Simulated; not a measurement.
# TiH8N2F6: the cost of one run

Computed with an electronic-structure code (DFT, PBE, plane-wave PAW, default files, scalar-relativistic, as far as a step names no other, unless a step's input says otherwise).

1 further run of the same task is left out (set aside as unsound or not needed).

## 1. The structure to begin with

The structure is trigonal, space group P-3m1 (No. 164). The conventional cell has a = 5.878 Å, b = 5.878 Å, c = 4.624 Å, α = 90.00°, β = 90.00°, γ = 120.00°. Ti (site symmetry -3m) is surrounded by 6 F at 1.88 Å. H (site symmetry 3m) is surrounded by 1 N at 1.03 Å. H (site symmetry m) has 1 N at 1.03 Å as nearest neighbours. N (site symmetry 3m) has 4 H at 1.03 Å as nearest neighbours. F (site symmetry m) is surrounded by 1 Ti at 1.88 Å.

Structure file:

```cif
data_structure
_symmetry_space_group_name_H-M 'P-3m1'
_symmetry_Int_Tables_number 164
_cell_length_a 5.8783
_cell_length_b 5.8783
_cell_length_c 4.6241
_cell_angle_alpha 90.000
_cell_angle_beta 90.000
_cell_angle_gamma 120.000
_cell_volume 138.38
loop_
_atom_site_label
_atom_site_type_symbol
_atom_site_symmetry_multiplicity
_atom_site_Wyckoff_symbol
_atom_site_fract_x
_atom_site_fract_y
_atom_site_fract_z
_atom_site_occupancy
Ti1 Ti 1 a 0.00000 0.00000 0.00000 1
H1 H 2 d 0.33333 0.66667 0.08134 1
H2 H 6 i 0.23856 0.47711 0.38132 1
N1 N 2 d 0.33333 0.66667 0.30360 1
F1 F 6 i 0.15260 0.84740 0.76977 1
```

The earlier run gave: gap on the mesh 4.93 eV, largest force 0.017 eV/Å, pressure 3.2 GPa.

The printed gradients, by site:

| site | atoms | first shell | V_zz (10²¹ V/m²) | η | C_Q (MHz) |
| --- | --- | --- | --- | --- | --- |
| Ti | 1 | 6 F at 1.88 Å | 0.75 | 0.00 | 4.46 (⁴⁹Ti) |
| H2 | 2, 3 | 1 N at 1.03 Å; also 3 F at 2.34 Å | 3.13 | 0.00 | 0.216 (²H) |
| H4 | 4, 5, 6, 7, … | 1 N at 1.03 Å; also 3 F at 2.00–2.24 Å | 3.02 | 0.01 | 0.209 (²H) |
| N | 10, 11 | 4 H at 1.03 Å | 0.43 | 0.00 | 0.213 (¹⁴N) |
| F | 12, 13, 14, 15, … | 1 Ti at 1.88 Å; also 4 H at 2.00–2.34 Å | 4.49 | 0.07 | – |

V_zz is the principal component of the electric field gradient with the largest magnitude, η = (V_xx − V_yy)/V_zz and C_Q = eQV_zz/h. Nuclear quadrupole moments: year-2017 set (Pyykkö). A dash under C_Q marks elements without a common quadrupolar isotope.

## 2. Settings changed: scf.lower_state_search = light

Contents of input.yaml:

```yaml
crystal:
  lattice:
    - [5.8782973928, 0.0, 0.0]
    - [-2.9391486964, 5.0907548732, 0.0]
    - [0.0, 0.0, 4.6240937702]
  atoms:
    - { symbol: Ti, position: [0.0, 0.0, 0.0] }
    - { symbol: H, position: [0.3333333333, 0.6666666667, 0.0813433181] }
    - { symbol: H, position: [0.6666666667, 0.3333333333, 0.9186566819] }
    - { symbol: H, position: [0.2385557181, 0.4771114362, 0.3813211109] }
    - { symbol: H, position: [0.2385557181, 0.7614442819, 0.3813211109] }
    - { symbol: H, position: [0.5228885638, 0.7614442819, 0.3813211109] }
    - { symbol: H, position: [0.7614442819, 0.5228885638, 0.6186788891] }
    - { symbol: H, position: [0.7614442819, 0.2385557181, 0.6186788891] }
    - { symbol: H, position: [0.4771114362, 0.2385557181, 0.6186788891] }
    - { symbol: "N", position: [0.3333333333, 0.6666666667, 0.3035969905] }
    - { symbol: "N", position: [0.6666666667, 0.3333333333, 0.6964030095] }
    - { symbol: F, position: [0.1525989074, 0.8474010926, 0.7697732889] }
    - { symbol: F, position: [0.6948021852, 0.8474010926, 0.7697732889] }
    - { symbol: F, position: [0.1525989074, 0.3051978148, 0.7697732889] }
    - { symbol: F, position: [0.8474010926, 0.1525989074, 0.2302267111] }
    - { symbol: F, position: [0.3051978148, 0.1525989074, 0.2302267111] }
    - { symbol: F, position: [0.8474010926, 0.6948021852, 0.2302267111] }
kpoints:
  mp_grid: { grid: [4, 4, 5] }
scf:
  occupations: { method: fermi_dirac, width: 0.02 }
  lower_state_search: light
hamiltonian:
  xc: pbe
  pseudopotentials: { kind: paw }
output:
  forces: true
  stress: true
  populations: true
  efg:
    quadrupole_moments_barn: { Ti: 0.247, H: 0.00285783, "N": 0.02044 }
    contact_densities: true
```

Run with:

```console
dft run input.yaml --threads 1 --pin off --max-ram 3072MiB --backend cpu --events-out ev --progress --plain --runs-dir out
```

**Question.** How long does this run take on 1 thread of Arm Neoverse V2, shared host, and how much memory does it need?

About 7.8 s, with a peak of 0.47 GiB.
